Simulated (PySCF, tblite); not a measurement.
# C₄H₈BCl: geometry, infrared bands and NMR shifts

Aim: predict the infrared bands and NMR shifts of C₄H₈BCl (`BC[C@@H](Cl)C=C`).

Programs: tblite 0.8.0 and PySCF 2.14.0, with density-fitted response routines of our own. Each step states its level of theory. These are calculated values for one molecule in the gas phase, unless marked as measured. Atoms are numbered from 0 throughout.

### Step 1. The starting structure

14 atoms, charge 0, multiplicity 1; geometry from: force field or distance geometry start.

Bonds of the start (Å): B0–C1 1.59, C1–C2 1.55, C2–Cl3 1.78, C2–C4 1.51, C4–C5 1.33, B0–H6 1.18, B0–H7 1.19, C1–H8 1.11, C1–H9 1.10, C2–H10 1.11, C4–H11 1.09, C5–H12 1.09, C5–H13 1.09.

### Step 2. Geometry optimisation with GFN2-xTB

The job: settings as JSON, then the geometry in Å.

```
{"job": {"kind": "relax", "xc": "GFN2-xTB", "basis": "xTB"}, "charge": 0, "multiplicity": 1}
B     -2.105300     0.182600     0.251600
C     -1.098500    -0.677900    -0.626500
C      0.330100    -0.697900    -0.012800
Cl     1.317300    -1.875800    -0.909600
C      0.978700     0.660300    -0.088300
C      2.126600     0.912000     0.530700
H     -2.319100    -0.093300     1.377400
H     -2.654400     1.120000    -0.224800
H     -1.481900    -1.723800    -0.652600
H     -1.071200    -0.287100    -1.650300
H      0.263100    -1.021500     1.045100
H      0.502500     1.461500    -0.653100
H      2.625500     0.143100     1.122900
H      2.585900     1.897300     0.468000
```

The run is started by

```console
OMP_NUM_THREADS=1 python probes_run.py task.json out
```

One launch serves the whole session: the jobs run in the order shown.

The log of the run:

```text
step      E/eV     max force
  0    -499.98027    1.321
  1    -500.02613    0.675
  2    -500.05481    0.674
  3    -500.06154    0.363
  4    -500.06524    0.168
  5    -500.06983    0.129
  6    -500.07169    0.150
  7    -500.07356    0.112
  8    -500.07481    0.095
  9    -500.07621    0.098
 10    -500.07748    0.107
 11    -500.07872    0.111
 12    -500.07973    0.098
 13    -500.08059    0.086
 14    -500.08141    0.098
 15    -500.08251    0.101
 16    -500.08424    0.153
 17    -500.08673    0.158
 18    -500.08948    0.146
 19    -500.09213    0.144
 20    -500.09460    0.134
 21    -500.09732    0.139
 22    -500.10201    0.214
 23    -500.10925    0.272
 24    -500.11731    0.218
 25    -500.11837    0.332
 26    -500.12661    0.231
 27    -500.13010    0.191
 28    -500.13729    0.167
 29    -500.14079    0.190
 30    -500.14558    0.141
 31    -500.14933    0.156
 32    -500.15259    0.192
 33    -500.15724    0.226
 34    -500.16212    0.199
 35    -500.16556    0.130
 36    -500.16770    0.120
 37    -500.17127    0.162
 38    -500.17429    0.182
 39    -500.17583    0.228
 40    -500.17732    0.112
 41    -500.17874    0.089
 42    -500.18026    0.099
 43    -500.18131    0.091
 44    -500.18231    0.062
 45    -500.18298    0.069
 46    -500.18356    0.064
 47    -500.18417    0.049
 48    -500.18470    0.056
 49    -500.18518    0.066
 50    -500.18563    0.067
 51    -500.18606    0.060
 52    -500.18639    0.045
 53    -500.18668    0.039
 54    -500.18692    0.043
 55    -500.18721    0.043
 56    -500.18755    0.050
 57    -500.18795    0.040
 58    -500.18842    0.051
 59    -500.18892    0.051
 60    -500.18939    0.051
 61    -500.18979    0.064
 62    -500.19023    0.069
 63    -500.19080    0.072
 64    -500.19158    0.106
 65    -500.19267    0.113
 66    -500.19383    0.104
 67    -500.19446    0.120
 68    -500.19537    0.058
 69    -500.19587    0.045
 70    -500.19650    0.032
 71    -500.19671    0.032
 72    -500.19685    0.033
 73    -500.19692    0.028
 74    -500.19705    0.027
 75    -500.19723    0.034
 76    -500.19744    0.030
 77    -500.19759    0.024
 78    -500.19768    0.022
 79    -500.19776    0.026
 80    -500.19789    0.034
 81    -500.19807    0.038
 82    -500.19827    0.032
 83    -500.19842    0.035
 84    -500.19857    0.030
 85    -500.19872    0.024
 86    -500.19885    0.021
 87    -500.19892    0.020
 88    -500.19896    0.017
 89    -500.19901    0.019
 90    -500.19907    0.021
 91    -500.19913    0.026
 92    -500.19919    0.027
 93    -500.19923    0.024
 94    -500.19927    0.018
 95    -500.19933    0.023
 96    -500.19939    0.026
 97    -500.19945    0.024
 98    -500.19953    0.031
 99    -500.19965    0.033
100    -500.19979    0.024
101    -500.19987    0.016
102    -500.19989    0.011
103    -500.19991    0.010
```

Relaxation path: (not every step is listed)

```
step  energy from step 0 (eV)  largest force (eV/Å)
   0                   0.0000                1.3205
   1                  -0.0459                0.6750
   2                  -0.0745                0.6741
   3                  -0.0813                0.3629
   4                  -0.0850                0.1681
   5                  -0.0896                0.1288
   6                  -0.0914                0.1502
   7                  -0.0933                0.1121
   8                  -0.0945                0.0946
  17                  -0.1065                0.1575
  26                  -0.1463                0.2312
  35                  -0.1853                0.1301
  44                  -0.2020                0.0619
  53                  -0.2064                0.0393
  62                  -0.2100                0.0694
  71                  -0.2164                0.0323
  80                  -0.2176                0.0343
  89                  -0.2187                0.0191
  98                  -0.2193                0.0306
  99                  -0.2194                0.0328
 100                  -0.2195                0.0236
 101                  -0.2196                0.0164
 102                  -0.2196                0.0108
 103                  -0.2196                0.0098
```

Distances of close pairs at the start and the end, largest changes first:

```
  bond  before (Å)  after (Å)  change (Å)
C2–Cl3       1.779      1.819      +0.039
 C1–C2       1.555      1.522      -0.033
 B0–C1       1.589      1.570      -0.020
 C1–H8       1.114      1.095      -0.019
 B0–H7       1.186      1.168      -0.018
 C2–C4       1.507      1.489      -0.018
C2–H10       1.108      1.092      -0.016
C5–H12       1.091      1.078      -0.014
```

The final coordinates are the input of the step that follows.

### Step 3. Vibrational analysis with GFN2-xTB

The job: settings as JSON, then the geometry in Å.

```
{"job": {"kind": "ir", "xc": "GFN2-xTB", "basis": "xTB"}, "charge": 0, "multiplicity": 1}
B     -1.975720     0.282888     0.356833
C     -1.099316    -0.619340    -0.581980
C      0.363941    -0.764454    -0.189448
Cl     1.196053    -1.864782    -1.374863
C      1.100107     0.529666    -0.210008
C      1.879694     0.949446     0.769600
H     -1.539476     0.746479     1.335727
H     -3.087198     0.480113     0.057649
H     -1.552376    -1.615145    -0.630759
H     -1.154205    -0.242675    -1.608176
H      0.469193    -1.258646     0.778542
H      0.973034     1.116787    -1.109536
H      2.022908     0.370655     1.667327
H      2.402681     1.888536     0.716926
```

The log of the run:

```text
mode    cm-1     km/mol
  1      67.5      0.07
  2      85.9      0.40
  3     148.2      3.25
  4     198.3      2.75
  5     254.0      2.55
  6     299.0      1.15
  7     344.1      0.32
  8     451.5      0.52
  9     579.4      2.33
 10     631.4      2.05
 11     729.9      2.65
 12     816.0      7.44
 13     858.1    160.69
 14     902.4     12.59
 15     913.9     37.08
 16     963.5     22.18
 17    1017.3     20.59
 18    1028.8      7.27
 19    1118.5      8.97
 20    1161.3     10.04
 21    1190.0     52.06
 22    1200.8      2.88
 23    1248.8     34.94
 24    1283.1     55.92
 25    1303.4      6.74
 26    1411.6      0.65
 27    1434.4     21.30
 28    1707.0      1.76
 29    2655.2     87.88
 30    2693.4    114.84
 31    2935.0      6.43
 32    2953.1     13.15
 33    2964.8     13.76
 34    3066.9     14.36
 35    3102.4     15.30
 36    3132.8     33.27
```

Hardware: 1 thread of AMD EPYC, shared host.

The strongest bands and the atoms that carry them (share of the mass-weighted mode):

```
cm⁻¹  km/mol                                 atoms
 858   160.7    H6 26 %, H7 23 %, B0 23 %, C1 12 %
 914    37.1  H13 22 %, C2 16 %, H12 13 %, C5 10 %
1190    52.1             H7 36 %, H6 30 %, B0 16 %
1249    34.9  H8 29 %, H11 18 %, H10 17 %, C1 13 %
1283    55.9            H9 27 %, H11 23 %, C1 19 %
2655    87.9                      H7 50 %, H6 46 %
2693   114.8             H6 47 %, H7 42 %, B0 11 %
3133    33.3                    H13 68 %, H12 21 %
```

### Step 4. NMR shieldings: PBE0/pcSseg-1

The job, as its differences from that of step 3:

```diff
@@ -1,2 +1,2 @@
-{"job": {"kind": "ir", "xc": "GFN2-xTB", "basis": "xTB"}, "charge": 0, "multiplicity": 1}
+{"job": {"kind": "nmr", "xc": "PBE0", "basis": "pcSseg-1"}, "charge": 0, "multiplicity": 1}
 B     -1.975720     0.282888     0.356833
```

Level: GIAO PBE0/pcSseg-1 NMR shielding, non-relativistic, gas phase.

The log of the run:

```text
coarse grid: 12016 points
cycle   1  E = -641.7426652653  dE =  4.708e-01  |g| = 3.654e-01  |ddm| = 3.194e+00
cycle   2  E = -641.7465904246  dE = -3.925e-03  |g| = 3.704e-01  |ddm| = 6.739e-01
cycle   3  E = -641.7787859762  dE = -3.220e-02  |g| = 5.369e-02  |ddm| = 3.200e-01
cycle   4  E = -641.7792566430  dE = -4.707e-04  |g| = 3.279e-02  |ddm| = 7.339e-02
cycle   5  E = -641.7795190676  dE = -2.624e-04  |g| = 7.781e-03  |ddm| = 3.307e-02
cycle   6  E = -641.7795333645  dE = -1.430e-05  |g| = 1.723e-03  |ddm| = 7.706e-03
cycle   7  E = -641.7795339709  dE = -6.064e-07  |g| = 6.667e-04  |ddm| = 2.056e-03
final grid: 110768 points
cycle   8  E = -641.8134621483  dE = -3.747e-05  |g| = 7.636e-03  |ddm| = 2.750e-02
cycle   9  E = -641.8134565701  dE =  5.578e-06  |g| = 8.805e-03  |ddm| = 1.525e-02
cycle  10  E = -641.8134769366  dE = -2.037e-05  |g| = 1.428e-03  |ddm| = 9.334e-03
cycle  11  E = -641.8134773679  dE = -4.312e-07  |g| = 3.699e-04  |ddm| = 1.580e-03
cycle  12  E = -641.8134773998  dE = -3.196e-08  |g| = 1.039e-04  |ddm| = 3.390e-04
cycle  13  E = -641.8134774024  dE = -2.595e-09  |g| = 2.733e-05  |ddm| = 1.131e-04
cycle  14  E = -641.8134774026  dE = -1.745e-10  |g| = 5.669e-06  |ddm| = 2.363e-05
converged SCF energy = -641.8134774026

GIAO shielding tensors (ppm)
atom      isotropic    diamagn.    paramagn.     s11        s22        s33       span
  0 B       10.583     191.833    -181.251    -66.436    -32.732    130.916    197.353
  1 C      138.579     251.085    -112.506    108.062    146.649    161.028     52.966
  2 C      116.766     244.055    -127.289     91.105    113.883    145.311     54.207
  3 Cl     703.081    1146.777    -443.696    439.290    635.109   1034.845    595.554
  4 C       37.209     256.120    -218.911    -85.975     54.090    143.511    229.485
  5 C       62.410     253.647    -191.238    -47.058     74.272    160.015    207.073
  6 H       23.887      29.690      -5.802     14.783     27.296     29.583     14.800
  7 H       23.779      29.239      -5.460     16.430     26.954     27.953     11.523
  8 H       29.318      29.599      -0.281     24.536     28.693     34.725     10.190
  9 H       29.351      30.333      -0.982     25.346     28.872     33.836      8.490
 10 H       27.103      31.449      -4.346     23.728     25.544     32.036      8.308
 11 H       25.814      31.838      -6.024     22.946     25.095     29.401      6.455
 12 H       26.058      31.029      -4.971     22.236     25.457     30.482      8.246
 13 H       26.235      29.112      -2.877     23.516     25.262     29.927      6.412
```

It took 47 s on 1 thread of AMD EPYC, shared host; peak memory 0.71 GiB.

Shifts follow as δ = σ(reference) − σ, with reference shieldings (ppm) from runs at the same level and on the same kind of geometry: ¹H TMS 31.72, ¹³C TMS 186.9, ¹¹B BF3·OEt2 100.1, ³⁵Cl HCl 950. The references are single molecules in the gas phase. Atoms listed in one row are averaged.

```
 atoms                                 environment  σ (ppm)  δ (ppm)  δ scaled to CDCl3
    C4                                   alkene CH     37.2    149.7              144.2
    C5                        terminal =CH2 carbon     62.4    124.5              119.6
    C2                 allylic sp3 CH bonded to Cl    116.8     70.2               66.6
    C1                         sp3 CH2 bonded to B    138.6     48.3               45.3
H6, H7             hydrogen on a boron bonded to C    23.83     7.88                  –
   H11                    hydrogen on an alkene CH    25.81     5.90               5.67
   H12          hydrogen on a terminal =CH2 carbon    26.06     5.66               5.44
   H13          hydrogen on a terminal =CH2 carbon    26.23     5.48               5.27
   H10  hydrogen on an allylic sp3 CH bonded to Cl    27.10     4.61               4.46
    H8          hydrogen on an sp3 CH2 bonded to B    29.32     2.40               2.37
    H9          hydrogen on an sp3 CH2 bonded to B    29.35     2.37               2.34
    B0                      boron bonded to C, 2 H     10.6     89.5                  –
   Cl3                        chlorine bonded to C      703      247                  –
```

The scaled column applies a straight-line fit of computed shieldings to shifts measured in CDCl3, with any fitted terms for Cl, Br or S neighbours (root-mean-square error 0.16 ppm for H, 1.9 ppm for C).

Charges from the same density, by scheme (e):

```
atoms  Mulliken    IAO  Hirshfeld  ESP fit
   B0      0.21   0.08       0.17     0.46
   C1     -0.37  -0.41      -0.14    -0.24
   C2     -0.26  -0.07       0.01    -0.10
  Cl3     -0.12  -0.14      -0.09    -0.18
   C4     -0.15  -0.14      -0.05    -0.13
   C5     -0.11  -0.30      -0.09    -0.38
```

Mayer bond orders: B0–C1 0.99, C1–C2 0.99, C2–Cl3 0.99, C2–C4 0.98, C4–C5 1.97.

### Step 5. Results

```
                                   quantity                                         value
  strongest single infrared mode (GFN2-xTB)                          858 cm⁻¹, 161 km/mol
               zero-point energy (GFN2-xTB)                                 67.0 kcal/mol
     ¹³C shifts against TMS (PBE0/pcSseg-1)                  149.7, 124.5, 70.2, 48.3 ppm
      ¹H shifts against TMS (PBE0/pcSseg-1)  7.88, 5.90, 5.66, 5.48, 4.61, 2.40, 2.37 ppm
¹¹B shifts against BF3·OEt2 (PBE0/pcSseg-1)                                      89.5 ppm
    ³⁵Cl shifts against HCl (PBE0/pcSseg-1)                                       247 ppm
```

In words: The optimisation took 103 steps and gained 0.220 eV; among the bonded pairs, C2–Cl3 changed most, from 1.779 to 1.819 Å. All 36 modes are real, so the xTB geometry is a minimum. The strongest single mode, at 858 cm⁻¹, moves mainly H6, H7 and B0. Unscaled tight-binding wavenumbers are off by several per cent, some by more. Its intensities can rank the bands wrongly. C4 (alkene CH) lies farthest downfield among carbon, at 149.7 ppm; as expected for a trigonal carbon in a double bond. At PBE0/pcSseg-1: The largest span, 596 ppm, is at Cl3, where the paramagnetic term is -444 ppm.
